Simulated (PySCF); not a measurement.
# CoOOH: triplet, from a linear start

Aim: relax CoOOH as a triplet from a hand-made linear geometry, check by its vibrations whether the end is a minimum, and collect its spectrum and constants.

Computed with PySCF 2.14.0. Level: PBE0, basis Co def2-SVP, O def2-SVP, H def2-SVP, no relativity, density fitting.

### 1 The starting structure

4 atoms, charge 0, spin multiplicity 3.

Bond lengths: Co1–O2 1.600 Å, Co1–O3 1.740 Å, O3–H4 0.960 Å. Angles: O2–Co1–O3 180.0°, Co1–O3–H4 130.0°.

Coordinates in bohr (charge 0 multiplicity 3):
```
Co   -0.0152    0.0000    0.0949
O    -0.0152    0.0000    3.1184
O    -0.0152    0.0000   -3.1933
H     1.3745    0.0000   -4.3594
```

### 2 Linear start, triplet: relaxation

One driver script runs all steps and calls PySCF; scf.py shows how it sets up the SCF of each step. The optimiser is the driver's own. Before each start the driver seeks the lowest SCF state from one or more starting densities and follows internal instabilities, so scf.py alone need not reach the same state.

The program finds Cs symmetry in the start, which this walk keeps. Threshold on the gradient: 0.0003 Eh/bohr, with a further test on the energy change.

The input, scf.py:

```python
from pyscf import gto, scf, dft
mol = gto.M(atom='''
Co    -0.008062     0.000000     0.050199
O     -0.008062     0.000000     1.650199
O     -0.008062     0.000000    -1.689801
H      0.727338     0.000000    -2.306901''',
    basis={'Co': 'def2-SVP', 'O': 'def2-SVP', 'H': 'def2-SVP'},
    charge=0, spin=2)
mf = dft.UKS(mol, xc='PBE0')
mf.grids.atom_grid = (50, 194)
aux = {'Co': 'def2-universal-JKFIT', 'O': 'def2-universal-JKFIT', 'H': 'def2-universal-JKFIT'}
mf = mf.density_fit(auxbasis=aux)
mf.kernel()
```

Energy and gradient, step by step:

| step | energy (Eh) | change (kJ/mol) | largest symmetric gradient (Eh/bohr) |
| --- | --- | --- | --- |
| 0 | -1533.054892 | 0.00 | 0.07179 |
| 1 | -1533.062024 | -18.72 | 0.02365 |
| 2 | -1533.063474 | -22.53 | 0.00409 |
| 3 | -1533.063667 | -23.04 | 0.00309 |
| 4 | -1533.063781 | -23.34 | 0.00339 |
| 5 | -1533.063911 | -23.68 | 0.00391 |
| 6 | -1533.063992 | -23.89 | 0.00210 |
| 7 | -1533.064022 | -23.97 | 0.00082 |
| 8 | -1533.064035 | -24.00 | 0.00079 |
| 9 | -1533.064060 | -24.07 | 0.00170 |
| 10 | -1533.064086 | -24.14 | 0.00154 |
| 11 | -1533.064096 | -24.16 | 0.00058 |
| 12 | -1533.064097 | -24.17 | 0.00077 |
| 13 | -1533.064098 | -24.17 | 0.00012 |

The walk needed 30 s of wall time on 4 threads, shared host.

It settles in Cs symmetry, 24.2 kJ/mol below the start, after 13 steps: Co–O 1.710 Å, Co–O 1.741 Å, O–H 0.957 Å; Co–O–H 150.4°, O–Co–O 176.7°.

### 3 Vibrations and properties at this point

On the finer grid the gradient is checked again; gradients at displacements of ±0.01 bohr then give force constants and infrared intensities.

scf.py, as its differences from that of step 2:

```diff
@@ -3,4 +3,4 @@
-Co    -0.008062     0.000000     0.050199
-O     -0.008062     0.000000     1.650199
-O     -0.008062     0.000000    -1.689801
-H      0.727338     0.000000    -2.306901''',
+Co    -0.024599     0.000000     0.021268
+O     -0.058657     0.000000     1.760944
+O      0.108530     0.000000    -1.683026
+H      0.643776     0.000000    -2.475997''',
@@ -10 +10 @@
-mf.grids.atom_grid = (50, 194)
+mf.grids.atom_grid = (75, 302)
```

This SCF starts from the last density.

Log of the central SCF (cycles and frontier levels):

```text
init E= -1533.06417911819
[... the frontier-level lines of each cycle are left out ...]
cycle= 1 E= -1533.0641791182  delta_E= -1.05e-11  |g|= 5.29e-06  |ddm|= 9.54e-06
Extra cycle  E= -1533.06417911816  delta_E= 4.5e-11  |g|= 1.37e-05  |ddm|= 1.39e-05
converged SCF energy = -1533.06417911816  <S^2> = 2.813461  2S+1 = 3.5005491
```

The whole step took 59 s.

Geometry: Cs; Co–O 1.709 Å, Co–O 1.740 Å, O–H 0.957 Å; Co–O–H 150.4°, O–Co–O 176.7°.

Modes, for the most abundant isotopes:

```csv
symmetry,ω (cm⁻¹),IR (km/mol),μ (u)
a',119,9.8,3.91
a'',149,114,5.13
a',274,168,1.46
a',596,4.8,11.93
a',819,103,10.35
a',4006,221,1.07
```

No imaginary mode, so this is a minimum.

Constants and moments:

```
Dipole moment                                                   : 2.48 D
Highest occupied level                                          : -7.43 eV
Lowest empty level                                              : -3.42 eV
Rotational constants                                            : 53.68, 0.1661, 0.1656 cm⁻¹
Zero-point energy                                               : 35.7 kJ/mol
Principal polarisabilities                                      : 16.8, 18.1, 43.5 bohr³
Atomisation energy without zero-point energy                    : 1109 kJ/mol
Principal traceless quadrupole moments about the centre of mass : -6.32, 2.34, 3.98 D Å
Entropy at 298.15 K and 1 bar (electronic part: spin only)      : 290.1 J/(mol K)
Heat capacity Cp at 298.15 K                                    : 63.5 J/(mol K)
Enthalpy at 298.15 K above 0 K                                  : 15.25 kJ/mol
Rotational symmetry number                                      : 1
Spin squared ⟨S²⟩                                               : 2.813
```

Populations by atom (charges in e):

```tsv
atom	Mulliken	Löwdin	polar tensor	spin (Mulliken)	Mayer order to Co1
Co1	0.80	0.54	1.01	2.61	–
O2	-0.43	-0.32	-0.46	-0.81	1.11
O3	-0.56	-0.31	-0.91	0.20	1.02
H4	0.20	0.08	0.36	0.00	0.02
```

Outer orbital energies (eV). α occupied: -12.51, -12.26, -11.02, -10.66, -9.10, -8.71, -8.12, -7.79; empty: -3.42, -0.13, 2.53, 2.87. β occupied: -14.48, -10.94, -10.35, -9.44, -9.41, -8.97, -8.63, -7.43; empty: -2.54, -2.43, -2.17, 0.12.

Mulliken populations on Co1: s 6.73, p 12.36, d 7.11, f 0.00.

### 4 Outcome

| quantity | value |
| --- | --- |
| minimum | broken-symmetry (Ms = 1), Cs |
| geometry | Co–O 1.709 Å, Co–O 1.740 Å, O–H 0.957 Å; Co–O–H 150.4°, O–Co–O 176.7° |
| wavenumbers (cm⁻¹) | 119 (a'), 149 (a''), 274 (a'), 596 (a'), 819 (a'), 4006 (a') |
| dipole moment | 2.48 D |
| highest occupied, lowest empty level (either spin) | -7.43, -3.42 eV |
| polar-tensor charge of Co1 | +1.01 e |
| zero-point energy | 35.7 kJ/mol |
| entropy at 298.15 K | 290.1 J/(mol K) |
| atomisation energy (no zero-point energy) | 1109 kJ/mol |
| ⟨S²⟩ | 2.813 |

The molecule stays Cs, as typed, and the end point is a minimum. The determinant is spin-contaminated (⟨S²⟩ = 2.81 against 2.00), so it is no pure spin state. The strongest infrared band lies at 4006 cm⁻¹ (a'). Other starts or spin states, not run here, may lie lower. The determinant is spin-contaminated (⟨S²⟩ = 2.81, pure value 2.00). One determinant may miss the lowest occupation of an open d or f shell.

The search up to here took 2.1 min.
